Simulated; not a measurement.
# Ge (ST12): relaxing cell and atoms and phonons, part 2 of 3

Aim: for Ge (ST12), 3 runs in a chain (relaxing cell and atoms and phonons).

DFT PBE, scalar-relativistic, plane waves, PAW. The steps go on from the part before.

## Step 3: Cell and atoms relaxed at 6 GPa

It takes the final geometry of step 2.

The input, input.yaml:

```yaml
crystal:
  lattice:
    - [6.0187794973, 0.0, 0.0]
    - [0.0, 6.0187794973, 0.0]
    - [0.0, 0.0, 7.1337712692]
  atoms:
    - { symbol: Ge, position: [0.0870754844, 0.0870754844, 0.0] }
    - { symbol: Ge, position: [0.4129245156, 0.5870754844, 0.75] }
    - { symbol: Ge, position: [0.9129245156, 0.9129245156, 0.5] }
    - { symbol: Ge, position: [0.5870754844, 0.4129245156, 0.25] }
    - { symbol: Ge, position: [0.1704110384, 0.3703536506, 0.2517529159] }
    - { symbol: Ge, position: [0.1296463494, 0.6704110384, 0.0017529159] }
    - { symbol: Ge, position: [0.8295889616, 0.6296463494, 0.7517529159] }
    - { symbol: Ge, position: [0.8703536506, 0.3295889616, 0.5017529159] }
    - { symbol: Ge, position: [0.6704110384, 0.1296463494, 0.9982470841] }
    - { symbol: Ge, position: [0.6296463494, 0.8295889616, 0.2482470841] }
    - { symbol: Ge, position: [0.3295889616, 0.8703536506, 0.4982470841] }
    - { symbol: Ge, position: [0.3703536506, 0.1704110384, 0.7482470841] }
scf:
  occupations: { method: gaussian, width: 0.01 }
output:
  forces: true
  stress: true
  eigenvalues: true
hamiltonian:
  xc: pbe
basis:
  ecutwfc: 450
kpoints:
  mp_grid: { grid: [6, 6, 6] }
relax:
  f_tol: 0.001
  max_steps: 60
  cell: { stress_tol: 0.02, p_target: 6 }
```

The run is started by

```sh
dft run input.yaml --threads 3 --pin off --max-ram 9216MiB --backend cpu --events-out ev --progress --plain --runs-dir out
```

The program printed:

```text
Warning: RAYON_NUM_THREADS=3 ignored (pool sized by the plan → 3); use --threads N
Engine: dft, x86_64-unknown-linux-gnu
Pseudopotentials: kind: paw
Pseudopotential: Ge, paw, valence charge 14, recommended cutoff 420 eV (normal), Ge.paw
Functional definition: PBE
  parameter kappa = 0.804
  parameter beta = 0.06672455060314922
  exchange = pbe_x(kappa = kappa, mu = beta*pi^2/3)
  correlation = pbe_c(beta = beta)
Crystal: 12 atoms, lattice volume = 258.426 Å³
Basis set: ecut = 450 eV, 5629 PW (Γ), exchange–correlation on 90×90×100 points (8 copies of the dense FFT grid, shifted against one another)
Bands: 101, of which v1, the nominal top of the filled ones, is band 84 counted from 1 (83 counted from 0)
Symmetry: 8 space group operations
Space group: P43212 (ITA 96), of the structure as read, at distance tolerance 6.4e-5 Å
k-points: 40 of 216 (time reversal used)
Non-local potential: Ge, projectors of the file, l = 0: 2, l = 1: 2, l = 2: 3, l = 3: 1
PAW form: soft (Blöchl's): semilocal exchange-correlation on the pseudo side does not see the compensation charge
PAW one-centre angular grid: Ge, 590 points (default); XC on 64 Gauss nodes
Initial density: superposition of atomic densities (neutral atoms: chi_scale 0, normalization atom), corrected by the library's trained network
Initial wavefunctions: pseudopotential atomic-orbital guess
Functional: x = pbe(κ = 0.804, μ = 0.2195149727645171), c = pbe(β = 0.06672455060314922)
SCF iter   1: F=—  HF=-51538.109584 eV  |F-HF|=—  |Δ(HF+E_count)|=         —  Δρ=1.60e-3  dr2=4.74e-3  ethr=1.77e-3  ⟨swp⟩=6.0  Hψ=14309  notcnv=0  defer=10
preconditioner: auto → Resta (q_TF=auto, 2.539 Å⁻¹)  ε∞=2.8  [insulator: Δε(μ)=0.345 eV  Ē_g=22.203 eV  σ=0.010 eV  W_gap=1.00  n_scr=80 (ndim 8)  ℏωp=29.9 eV  f_vac=0.000  D(μ)=0.00/eV (n_scr^D=0)  ε∞_Penn≈2.8]
SCF iter   2: F=—  HF=-51538.105998 eV  |F-HF|=—  |Δ(HF+E_count)|=   3.59e-3  Δρ=9.05e-4  dr2=1.57e-3  ethr=2.82e-6  ⟨swp⟩=2.0  Hψ=8271  notcnv=0  defer=449
SCF iter   3: F=—  HF=-51538.106158 eV  |F-HF|=—  |Δ(HF+E_count)|=   1.60e-4  Δρ=4.36e-4  dr2=3.59e-4  ethr=9.34e-7  ⟨swp⟩=2.0  Hψ=7182  notcnv=0  defer=449
SCF iter   4: F=—  HF=-51538.106372 eV  |F-HF|=—  |Δ(HF+E_count)|=   2.14e-4  Δρ=1.52e-4  dr2=3.59e-5  ethr=2.14e-7  ⟨swp⟩=2.0  Hψ=4551  notcnv=0  defer=449
SCF iter   5: F=—  HF=-51538.106251 eV  |F-HF|=—  |Δ(HF+E_count)|=   1.21e-4  Δρ=1.29e-5  dr2=3.78e-7  ethr=2.14e-8  ⟨swp⟩=2.0  Hψ=6951  notcnv=0  defer=449
SCF iter   6: F=-51538.106251 eV  HF=-51538.106251 eV  |F-HF|=4.24e-8  |Δ(HF+E_count)|=   2.67e-7  Δρ=4.51e-6  dr2=2.43e-8  ethr=5.95e-11  ⟨swp⟩=8.1  Hψ=16314  notcnv=0
SCF 1 converged in 6 iterations: F = -51538.106251 eV  dr2 = 2.43e-8
relax step   1: F+E_penalty+E_count = -51538.10625128 eV  Δ(F+E_penalty+E_count) = +0.000e0 eV  max|allowed force component| = 9.767e-4 eV/Å  Δτ_max = 0.0000 Å  P = +0.001 GPa  Ω = 258.426 Å³  (6 SCF iters, dr2 threshold 1.00e-7 eV, accepted)
Crystal: 12 atoms, lattice volume = 229.106 Å³
Basis set: ecut = 450 eV, 5035 PW (Γ), exchange–correlation on 90×90×100 points (8 copies of the dense FFT grid, shifted against one another)
Initial density: handed on by an earlier stage of this run
Initial wavefunctions: those handed on with the density
iter 1 solved again at ethr=5.31e-5 eV; its pass at ethr=3.10e-3 eV (dr2=8.91e-2 eV) is discarded
SCF iter   1: F=—  HF=-51537.444558 eV  |F-HF|=—  |Δ(HF+E_count)|=         —  Δρ=9.03e-3  dr2=8.96e-2  ethr=5.31e-5  ⟨swp⟩=3.0  Hψ=17516  notcnv=0
preconditioner: auto → Resta (q_TF=auto, 2.591 Å⁻¹)  ε∞=3.0  [insulator: Δε(μ)=0.622 eV  Ē_g=22.558 eV  σ=0.010 eV  W_gap=1.00  n_scr=80 (ndim 8)  ℏωp=31.8 eV  f_vac=0.000  D(μ)=0.00/eV (n_scr^D=0)  ε∞_Penn≈3.0]
SCF iter   2: F=—  HF=-51537.443439 eV  |F-HF|=—  |Δ(HF+E_count)|=   1.12e-3  Δρ=5.03e-3  dr2=2.91e-2  ethr=5.31e-5  ⟨swp⟩=2.0  Hψ=4721  notcnv=0
SCF iter   3: F=—  HF=-51537.444003 eV  |F-HF|=—  |Δ(HF+E_count)|=   5.64e-4  Δρ=3.40e-4  dr2=2.26e-4  ethr=1.73e-5  ⟨swp⟩=2.1  Hψ=4723  notcnv=0
SCF iter   4: F=—  HF=-51537.443989 eV  |F-HF|=—  |Δ(HF+E_count)|=   1.42e-5  Δρ=1.63e-4  dr2=5.01e-5  ethr=1.34e-7  ⟨swp⟩=2.0  Hψ=7400  notcnv=0
SCF iter   5: F=—  HF=-51537.443968 eV  |F-HF|=—  |Δ(HF+E_count)|=   2.03e-5  Δρ=5.37e-5  dr2=4.63e-6  ethr=2.98e-8  ⟨swp⟩=2.0  Hψ=7400  notcnv=0
SCF iter   6: F=-51537.443973 eV  HF=-51537.443973 eV  |F-HF|=1.26e-7  |Δ(HF+E_count)|=   4.45e-6  Δρ=8.85e-6  dr2=1.85e-7  ethr=7.14e-10  ⟨swp⟩=6.0  Hψ=15196  notcnv=0
SCF 2 converged in 6 iterations: F = -51537.443973 eV  dr2 = 1.85e-7
relax step   2: F+E_penalty+E_count = -51537.44397293 eV  Δ(F+E_penalty+E_count) = +6.623e-1 eV  max|allowed force component| = 1.055e-1 eV/Å  Δτ_max = 0.1309 Å  P = +8.204 GPa  Ω = 229.106 Å³  energy of the carried Pulay correction = +5.987e-3 eV  (6 SCF iters, dr2 threshold 1.20e-6 eV, accepted)
Crystal: 12 atoms, lattice volume = 235.944 Å³
Basis set: ecut = 450 eV, 5123 PW (Γ), exchange–correlation on 90×90×100 points (8 copies of the dense FFT grid, shifted against one another)
iter 1 solved again at ethr=3.17e-6 eV; its pass at ethr=3.10e-3 eV (dr2=5.33e-3 eV) is discarded
SCF iter   1: F=—  HF=-51537.746454 eV  |F-HF|=—  |Δ(HF+E_count)|=         —  Δρ=2.12e-3  dr2=5.41e-3  ethr=3.17e-6  ⟨swp⟩=3.1  Hψ=17427  notcnv=0
preconditioner: auto → Resta (q_TF=auto, 2.578 Å⁻¹)  ε∞=2.9  [insulator: Δε(μ)=0.526 eV  Ē_g=22.477 eV  σ=0.010 eV  W_gap=1.00  n_scr=80 (ndim 8)  ℏωp=31.3 eV  f_vac=0.000  D(μ)=0.00/eV (n_scr^D=0)  ε∞_Penn≈2.9]
SCF iter   2: F=—  HF=-51537.746333 eV  |F-HF|=—  |Δ(HF+E_count)|=   1.21e-4  Δρ=1.17e-3  dr2=1.70e-3  ethr=3.17e-6  ⟨swp⟩=1.0  Hψ=4041  notcnv=0
SCF iter   3: F=—  HF=-51537.746368 eV  |F-HF|=—  |Δ(HF+E_count)|=   3.56e-5  Δρ=8.92e-5  dr2=1.54e-5  ethr=1.01e-6  ⟨swp⟩=2.4  Hψ=4642  notcnv=0
SCF iter   4: F=—  HF=-51537.746289 eV  |F-HF|=—  |Δ(HF+E_count)|=   7.97e-5  Δρ=4.05e-5  dr2=3.31e-6  ethr=7.14e-10  ⟨swp⟩=7.4  Hψ=19023  notcnv=0
SCF iter   5: F=-51537.746288 eV  HF=-51537.746288 eV  |F-HF|=2.24e-7  |Δ(HF+E_count)|=   6.67e-7  Δρ=1.40e-5  dr2=3.88e-7  ethr=7.14e-10  ⟨swp⟩=5.2  Hψ=14710  notcnv=0
SCF 3 converged in 5 iterations: F = -51537.746288 eV  dr2 = 3.88e-7
relax step   3: F+E_penalty+E_count = -51537.74628817 eV  Δ(F+E_penalty+E_count) = -3.023e-1 eV  max|allowed force component| = 2.612e-2 eV/Å  Δτ_max = 0.0291 Å  P = +5.723 GPa  Ω = 235.944 Å³  energy of the carried Pulay correction = +4.527e-3 eV  (5 SCF iters, dr2 threshold 1.20e-6 eV, accepted)
[... 9 lines left out ...]
relax step   4: F+E_penalty+E_count = -51537.73535189 eV  Δ(F+E_penalty+E_count) = +1.094e-2 eV  max|allowed force component| = 5.115e-2 eV/Å  Δτ_max = 0.0253 Å  P = +5.737 GPa  Ω = 235.696 Å³  energy of the carried Pulay correction = +4.580e-3 eV  (5 SCF iters, dr2 threshold 2.40e-7 eV, rejected (line search))
[... 14 lines left out ...]
relax step   5: F+E_penalty+E_count = -51537.71605435 eV  Δ(F+E_penalty+E_count) = +3.023e-2 eV  max|allowed force component| = 9.351e-3 eV/Å  Δτ_max = 0.0095 Å  P = +5.983 GPa  Ω = 235.076 Å³  energy of the carried Pulay correction = +4.710e-3 eV  (9 SCF iters, accepted)
[... 9 lines left out ...]
relax step   6: F+E_penalty+E_count = -51537.71091701 eV  Δ(F+E_penalty+E_count) = +5.137e-3 eV  max|allowed force component| = 1.865e-3 eV/Å  Δτ_max = 0.0039 Å  P = +6.007 GPa  Ω = 234.932 Å³  energy of the carried Pulay correction = +4.741e-3 eV  (5 SCF iters, dr2 threshold 5.47e-9 eV, accepted)
[... 9 lines left out ...]
relax step   7: F+E_penalty+E_count = -51537.71060229 eV  Δ(F+E_penalty+E_count) = +3.147e-4 eV  max|allowed force component| = 2.286e-4 eV/Å  Δτ_max = 0.0010 Å  P = +6.000 GPa  Ω = 234.924 Å³  energy of the carried Pulay correction = +4.743e-3 eV  (6 SCF iters, dr2 threshold 2.17e-10 eV, accepted)
Basis set: ecut = 450 eV, 5107 PW (Γ), exchange–correlation on 90×90×96 points (8 copies of the dense FFT grid, shifted against one another)
Initial wavefunctions: pseudopotential atomic-orbital guess (no wavefunctions were taken with the density)
iter 1 solved again at ethr=1.15e-7 eV; its pass at ethr=3.10e-3 eV (dr2=1.93e-4 eV) is discarded
SCF iter   1: F=—  HF=-51537.706025 eV  |F-HF|=—  |Δ(HF+E_count)|=         —  Δρ=5.80e-5  dr2=1.66e-6  ethr=1.15e-7  ⟨swp⟩=3.0  Hψ=23576  notcnv=0
SCF iter   2: F=—  HF=-51537.706128 eV  |F-HF|=—  |Δ(HF+E_count)|=   1.03e-4  Δρ=5.43e-5  dr2=2.86e-6  ethr=9.87e-10  ⟨swp⟩=2.0  Hψ=7400  notcnv=0
SCF iter   3: F=—  HF=-51537.706130 eV  |F-HF|=—  |Δ(HF+E_count)|=   1.26e-6  Δρ=1.72e-5  dr2=2.75e-7  ethr=9.87e-10  ⟨swp⟩=3.0  Hψ=7400  notcnv=0
SCF iter   4: F=—  HF=-51537.706130 eV  |F-HF|=—  |Δ(HF+E_count)|=   5.13e-8  Δρ=1.67e-6  dr2=2.87e-9  ethr=1.64e-10  ⟨swp⟩=2.0  Hψ=7400  notcnv=0
SCF iter   5: F=—  HF=-51537.706130 eV  |F-HF|=—  |Δ(HF+E_count)|=   7.47e-9  Δρ=1.83e-7  dr2=3.61e-11  ethr=1.71e-12  ⟨swp⟩=2.0  Hψ=7400  notcnv=0
SCF iter   6: F=-51537.706130 eV  HF=-51537.706130 eV  |F-HF|=1.46e-11  |Δ(HF+E_count)|=  4.37e-11  Δρ=3.24e-8  dr2=2.22e-12  ethr=1.00e-12  ⟨swp⟩=5.0  Hψ=15041  notcnv=0
SCF 8 converged in 6 iterations: F = -51537.706130 eV  dr2 = 2.22e-12
relax step   8: F+E_penalty+E_count = -51537.70612951 eV  Δ(F+E_penalty+E_count) = +4.473e-3 eV  max|allowed force component| = 2.251e-4 eV/Å  Δτ_max = 0.0000 Å  P = +5.994 GPa  Ω = 234.924 Å³  stress off target by 1.15e-2 GPa  SCF on the basis re-selected at this cell (its energy is not comparable with the rows above)  (6 SCF iters)
basis re-selected at this cell: Δ(F+E_penalty+E_count) = +4.473e-3 eV, ΔP = -0.007 GPa vs the last step (what re-selecting the basis moved, of the pressure what is left beyond the Pulay correction that the steps carried, after the strain that the cell walked since its last selection, with what the two solves' SCF thresholds leave and, on support functions, any second-order correction that the steps lacked; it is no measure of the basis error at this ecutwfc). The dense FFT grid was sized anew with the basis: this SCF ran on 45×45×48 points, the steps before it on 45×45×50, so part of this shift can come from that change (see relax.cell in the input reference). This SCF's stress stands 1.15e-2 GPa from its target on what of the cell is left free (relax.cell.stress_tol is 2.00e-2 GPa) and its largest allowed force component is 2.25e-4 eV/Å (relax.f_tol is 1.00e-3 eV/Å): within both
SCF converged after 6 iterations
Free energy (F): -51537.706130 eV
Harris-Foulkes:  -51537.706130 eV  (|F-HF|=1.46e-11)
Internal energy: -51537.706130 eV  (E = F + TS)
E sigma→0 (E₀):  -51537.706130 eV
Fermi energy:    10.260659 eV
--- Per-component energies (eV) ---
  E_band       = -1476.116090
  E_kinetic    = 1340.918118
  E_local      = -27164.129067  (includes V_loc(G=0)·N_el)
  E_nonlocal   = 5016.041781
  E_hartree    = 11925.644147
  E_xc         = -910.539385
  E_vxc        = -780.191437  (∫ρ·V_xc dr)
  E_paw        = -24230.255214  (= ΣΔE_a)
  E_vpaw       = -3740.043816  (= ΣTr[D̂ρ^β])
  E_aug_tail   = 0.000135  (compensation charges beyond the density's cutoff)
  E_ewald      = -17515.386644
  E_smearing   = -0.000000  (= −TS)
  E_closure    = -0.000000  (closes the sum)
  Σ components = -51537.706130   (vs F -51537.706130, Δ=0.00e0)
--- Forces (eV/Å), atoms counted from 1 ---
  atom   1  Ge    -0.00003520    -0.00003520     0.00000000
  atom   2  Ge     0.00003520    -0.00003520     0.00000000
  atom   3  Ge     0.00003520     0.00003520     0.00000000
  atom   4  Ge    -0.00003520     0.00003520     0.00000000
  atom   5  Ge    -0.00022514    -0.00008094     0.00008259
  atom   6  Ge     0.00008094    -0.00022514     0.00008259
  atom   7  Ge     0.00022514     0.00008094     0.00008259
  atom   8  Ge    -0.00008094     0.00022514     0.00008259
  atom   9  Ge    -0.00022514     0.00008094    -0.00008259
  atom  10  Ge     0.00008094     0.00022514    -0.00008259
  atom  11  Ge     0.00022514    -0.00008094    -0.00008259
  atom  12  Ge    -0.00008094    -0.00022514    -0.00008259
  max |Σ_I F_I| component: 1.71e-16 eV/Å
--- Stress (GPa, compression-positive) ---
        5.996399      -0.000000       0.000000
       -0.000000       5.996399      -0.000000
        0.000000      -0.000000       5.988501
  P = ⅓ Tr σ = 5.9938 GPa (59.938 kbar)
--- Band table (eV; the first three rows and the last of 40) ---
  k-point 0: bands = ["-14.4379", "-14.4090", "-14.4090", "-14.3934", "-14.3928", "-14.3928", "-14.3763", "-14.3717", "-14.3638", "-14.3633", "-14.3633", "-14.3631", "-14.3570", "-14.3282", "-14.3182", "-14.3172", "-14.3172", "-14.2895", "-14.2867", "-14.2867", "-14.2814", "-14.2814", "-14.2780", "-14.2728", "-14.2545", "-14.2472", "-14.2472", "-14.2461", "-14.2378", "-14.2226", "-14.2226", "-14.2145", "-14.2138", "-14.1986", "-14.1986", "-14.1895", "-14.1844", "-14.1835", "-14.1835", "-14.1831", "-14.1772", "-14.1551", "-14.1543", "-14.1543", "-14.1328", "-14.1328", "-14.1199", "-14.1199", "-14.1149", "-14.1067", "-14.1025", "-14.0858", "-14.0817", "-14.0817", "-14.0728", "-14.0711", "-14.0680", "-14.0374", "-14.0374", "-14.0236", "-2.8631", "-0.1691", "-0.1691", "0.6882", "1.0676", "1.0676", "1.2633", "3.5931", "4.1376", "4.1376", "4.2524", "4.5680", "5.8452", "6.2045", "6.2045", "6.2609", "6.7111", "6.8488", "6.8488", "8.2652", "8.8230", "8.8573", "8.8573", "9.8010", "11.3864", "11.6774", "11.6774", "12.3938", "13.1110", "13.6499", "13.8437", "14.4289", "14.4289", "14.5337", "14.9622", "14.9622", "16.2371", "16.4619", "16.6070", "16.6070", "16.8128"]
  k-point 1: bands = ["-14.4381", "-14.4194", "-14.3991", "-14.3922", "-14.3921", "-14.3914", "-14.3785", "-14.3707", "-14.3697", "-14.3679", "-14.3657", "-14.3605", "-14.3463", "-14.3254", "-14.3165", "-14.3157", "-14.3155", "-14.2920", "-14.2893", "-14.2877", "-14.2802", "-14.2786", "-14.2776", "-14.2753", "-14.2579", "-14.2550", "-14.2461", "-14.2438", "-14.2337", "-14.2293", "-14.2224", "-14.2173", "-14.2115", "-14.1985", "-14.1946", "-14.1937", "-14.1846", "-14.1843", "-14.1814", "-14.1779", "-14.1777", "-14.1580", "-14.1548", "-14.1501", "-14.1398", "-14.1239", "-14.1221", "-14.1168", "-14.1166", "-14.1085", "-14.1050", "-14.0872", "-14.0819", "-14.0793", "-14.0773", "-14.0709", "-14.0615", "-14.0404", "-14.0346", "-14.0245", "-2.7813", "-0.9094", "0.5025", "0.7019", "0.8742", "1.3031", "1.4678", "3.2233", "3.7649", "4.3580", "4.4169", "4.4709", "5.5587", "5.6942", "6.5926", "6.6045", "7.1133", "7.1843", "7.2806", "8.0239", "8.4395", "8.7729", "9.0434", "9.2574", "11.7680", "11.8016", "12.0909", "12.6438", "12.9737", "13.0707", "13.1926", "13.3034", "14.1675", "14.3428", "15.6944", "15.9244", "16.0091", "16.1331", "16.4028", "16.8835", "16.9697"]
  k-point 2: bands = ["-14.4377", "-14.4286", "-14.3911", "-14.3897", "-14.3893", "-14.3891", "-14.3822", "-14.3780", "-14.3712", "-14.3691", "-14.3670", "-14.3615", "-14.3307", "-14.3211", "-14.3158", "-14.3119", "-14.3087", "-14.2976", "-14.2975", "-14.2892", "-14.2814", "-14.2770", "-14.2764", "-14.2727", "-14.2640", "-14.2585", "-14.2509", "-14.2405", "-14.2353", "-14.2348", "-14.2243", "-14.2142", "-14.2113", "-14.2029", "-14.1966", "-14.1924", "-14.1835", "-14.1828", "-14.1793", "-14.1787", "-14.1696", "-14.1606", "-14.1542", "-14.1514", "-14.1355", "-14.1227", "-14.1212", "-14.1194", "-14.1135", "-14.1104", "-14.1096", "-14.0937", "-14.0804", "-14.0783", "-14.0757", "-14.0710", "-14.0541", "-14.0438", "-14.0318", "-14.0265", "-2.5369", "-1.5841", "0.7328", "0.7964", "0.9967", "1.3797", "1.9832", "2.6652", "3.5924", "4.2704", "4.3090", "4.4042", "5.3366", "5.5360", "6.6567", "7.2592", "7.5590", "7.7240", "7.7750", "7.9605", "8.2648", "8.6513", "8.8537", "9.1125", "11.3226", "11.6461", "11.9401", "11.9463", "12.5576", "12.8163", "13.2752", "13.5888", "14.2149", "15.1099", "15.1624", "15.6816", "15.7838", "15.9260", "16.2846", "16.2883", "16.6143"]
  k-point 39: bands = ["-14.4150", "-14.4150", "-14.4150", "-14.4150", "-14.3791", "-14.3791", "-14.3791", "-14.3791", "-14.3476", "-14.3476", "-14.3476", "-14.3476", "-14.3243", "-14.3243", "-14.3243", "-14.3243", "-14.2964", "-14.2964", "-14.2964", "-14.2964", "-14.2767", "-14.2767", "-14.2767", "-14.2767", "-14.2618", "-14.2618", "-14.2618", "-14.2618", "-14.2240", "-14.2240", "-14.2240", "-14.2240", "-14.1943", "-14.1943", "-14.1943", "-14.1943", "-14.1703", "-14.1703", "-14.1703", "-14.1703", "-14.1554", "-14.1554", "-14.1554", "-14.1554", "-14.1385", "-14.1385", "-14.1385", "-14.1385", "-14.1084", "-14.1084", "-14.1084", "-14.1084", "-14.0829", "-14.0829", "-14.0829", "-14.0829", "-14.0526", "-14.0526", "-14.0526", "-14.0526", "-0.5548", "-0.5548", "-0.5548", "-0.5548", "0.3889", "0.3889", "0.3889", "0.3889", "5.4923", "5.4923", "5.4923", "5.4923", "7.1450", "7.1450", "7.1450", "7.1450", "8.4510", "8.4510", "8.4510", "8.4510", "8.8979", "8.8979", "8.8979", "8.8979", "11.0712", "11.0712", "11.0712", "11.0712", "11.8054", "11.8054", "11.8054", "11.8054", "14.2016", "14.2016", "14.2016", "14.2016", "15.5305", "15.5305", "15.5305", "15.5305", "16.4688"]
--- Relaxed structure (7 steps of the walk, 6 accepted, 1 SCFs on fresh bases) ---
  F+E_penalty+E_count = -51537.70612951 eV   max|allowed force component| = 2.251e-4 eV/Å   (the final SCF, on the basis selected at the relaxed cell)
  cell:  # Å, volume = 234.9236 Å³
    - [5.875277959602876, -6.483235182776706e-33, 1.1666645242738884e-17]
    - [-6.3694942146578165e-34, 5.875277959602876, -6.551457548615205e-33]
    - [1.3827916220877482e-17, -7.76512906855293e-33, 6.805653586889264]
  atoms:
    - { symbol: Ge, position: [0.0928430583141932, 0.0928430583141932, 5.893839215935357e-19] }
    - { symbol: Ge, position: [0.40715694168580685, 0.5928430583141933, 0.75] }
    - { symbol: Ge, position: [0.907156941685807, 0.907156941685807, 0.5] }
    - { symbol: Ge, position: [0.5928430583141933, 0.40715694168580685, 0.25] }
    - { symbol: Ge, position: [0.17514173659587615, 0.36805605652566814, 0.2671374953746547] }
    - { symbol: Ge, position: [0.13194394347433186, 0.6751417365958762, 0.01713749537465467] }
    - { symbol: Ge, position: [0.824858263404124, 0.6319439434743318, 0.7671374953746547] }
    - { symbol: Ge, position: [0.8680560565256683, 0.32485826340412394, 0.5171374953746546] }
    - { symbol: Ge, position: [0.6751417365958762, 0.13194394347433186, 0.9828625046253453] }
    - { symbol: Ge, position: [0.6319439434743318, 0.824858263404124, 0.2328625046253453] }
    - { symbol: Ge, position: [0.32485826340412394, 0.8680560565256684, 0.4828625046253455] }
    - { symbol: Ge, position: [0.36805605652566814, 0.17514173659587615, 0.7328625046253452] }
```

It took 5.2 min on 3 threads of Intel Xeon Platinum 8259CL at 2.50GHz (Skylake/Cascade Lake), shared host; peak memory 1.4 GiB.

The steps of the relaxation:

```csv
step,energy from step 1 (eV/cell),largest force component (eV/Å),pressure (GPa),volume (Å³)
1,0.0000,0.0010,0.00,258.43
2,0.6623,0.1055,8.20,229.11
3,0.3600,0.0261,5.72,235.94
4,0.3709,0.0511,5.74,235.70
5,0.3902,0.0094,5.98,235.08
6,0.3953,0.0019,6.01,234.93
7,0.3956,0.0002,6.00,234.92
8,0.4001,0.0002,5.99,234.92
```

Step 1 is the start. Step 8 repeats the geometry before it on a plane-wave basis chosen anew for that cell, so its energy need not be comparable with the rows above. Step 4 was tried and not accepted.

«Before» is this run's own start.

|  | before | after | change |
| --- | --- | --- | --- |
| a (Å) | 6.019 | 5.875 | -2.4 % |
| b (Å) | 6.019 | 5.875 | -2.4 % |
| c (Å) | 7.134 | 6.806 | -4.6 % |
| volume (Å³/atom) | 21.54 | 19.58 | -9.1 % |
| shortest distance (Å) | 2.521 | 2.468 | -2.1 % |
| space group (0.01 Å) | P4_32_12 | P4_32_12 | same |

Forces and stress were held to the start's 8 operations: a distortion of lower symmetry was not tested.

[end of part 2 of 3]
